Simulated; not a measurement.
# Li3Ti2: one candidate of a structure search

Where does this trial cell of Li3Ti2 go when cell and atoms are let free?

Computed with an electronic-structure code (DFT PBE, scalar-relativistic, plane waves, PAW, unless a step's input says otherwise).

## Step 1: The structure to begin with

Symmetry: P6/mmm, No. 191, hexagonal system. Conventional cell: a = 3.709 Å, b = 3.709 Å, c = 5.257 Å, α = 90.00°, β = 90.00°, γ = 120.00°. Li (site symmetry mmm) has 4 Li at 1.85 Å in its first shell of neighbours. Ti (site symmetry 6mm) has 1 Ti at 1.89 Å in its first shell of neighbours.

As a file:

```cif
data_structure
_symmetry_space_group_name_H-M 'P6/mmm'
_symmetry_Int_Tables_number 191
_cell_length_a 3.7095
_cell_length_b 3.7095
_cell_length_c 5.2573
_cell_angle_alpha 90.000
_cell_angle_beta 90.000
_cell_angle_gamma 120.000
_cell_volume 62.65
loop_
_atom_site_label
_atom_site_type_symbol
_atom_site_symmetry_multiplicity
_atom_site_Wyckoff_symbol
_atom_site_fract_x
_atom_site_fract_y
_atom_site_fract_z
_atom_site_occupancy
Li1 Li 3 f 0.50000 0.00000 0.00000 1
Ti1 Ti 2 e 0.00000 0.00000 0.31999 1
```

A structure generator made this guess: random cell by space group and Wyckoff sites (P6/mmm, No. 191). Its size is a rough estimate.

## Step 2: A first look at the guess

The input, input.yaml:

```yaml
crystal:
  lattice:
    - [3.70949878, 0.0, 0.0]
    - [-1.85474939, 3.21252018, 0.0]
    - [0.0, 0.0, 5.25726377]
  atoms:
    - { symbol: Li, position: [0.5, 0.0, 0.0] }
    - { symbol: Li, position: [0.0, 0.5, 0.0] }
    - { symbol: Li, position: [0.5, 0.5, 0.0] }
    - { symbol: Ti, position: [0.0, 0.0, 0.31999082] }
    - { symbol: Ti, position: [0.0, 0.0, 0.68000918] }
basis:
  ecutwfc: 420
kpoints:
  mp_grid: { grid: [6, 6, 4] }
hamiltonian:
  xc: pbe
scf:
  occupations: { method: gaussian, width: 0.1 }
  lower_state_search: "off"
output:
  forces: true
  stress: true
  eigenvalues: true
```

Started as:

```console
$ dft run input.yaml --threads 1 --pin off --max-ram 2560MiB --backend cpu --events-out ev --progress --plain --runs-dir out
```

Standard output, shortened:

```text
Warning: RAYON_NUM_THREADS=1 ignored (pool sized by the plan → 1); use --threads N
[...]
Pseudopotentials: kind: paw
Pseudopotential: Li, paw, valence charge 3, recommended cutoff 420 eV (normal), Li.paw
Pseudopotential: Ti, paw, valence charge 12, recommended cutoff 420 eV (normal), Ti.paw
Functional definition: PBE
[...]
Crystal: 5 atoms, lattice volume = 62.650 Å³
Basis set: ecut = 420 eV, 1241 PW (Γ), exchange–correlation on 50×50×72 points (8 copies of the dense FFT grid, shifted against one another)
Bands: 22, of which v1, the nominal top of the filled ones, is band 17 counted from 1 (16 counted from 0)
Symmetry: 24 space group operations
Space group: P6/mmm (ITA 191), of the structure as read, at distance tolerance 4.0e-5 Å
[...]
SCF converged after 8 iterations
Free energy (F): -5604.900860 eV
[...]
E sigma→0 (E₀):  -5604.891731 eV
Entropy (-TS):   -0.018259 eV (-3.652 meV/atom)
Fermi energy:    8.847365 eV
[...]
--- Forces (eV/Å), atoms counted from 1 ---
  atom   1  Li    -0.00000000    -0.00000000     0.00000000
  atom   2  Li     0.00000000    -0.00000000     0.00000000
  atom   3  Li     0.00000000     0.00000000     0.00000000
  atom   4  Ti     0.00000000     0.00000000     0.92593386
  atom   5  Ti    -0.00000000    -0.00000000    -0.92593386
[...]
--- Stress (GPa, compression-positive) ---
       26.364984       0.000000      -0.000000
        0.000000      26.364984      -0.000000
       -0.000000      -0.000000      37.739193
  P = ⅓ Tr σ = 30.1564 GPa (301.564 kbar)
--- Band table (eV; the first three rows and the last of 21) ---
[... band rows left out ...]
[...]
```

It took 0.68 s on 1 thread of AMD EPYC 9R45 (Zen 5), shared host; peak memory 0.37 GiB.

Read-out: pressure 30.2 GPa, largest force 0.93 eV/Å, gap on this mesh none (metal). A guess like this is first relaxed loosely on the coarse mesh.

(Part 1 of 3 ends here.)
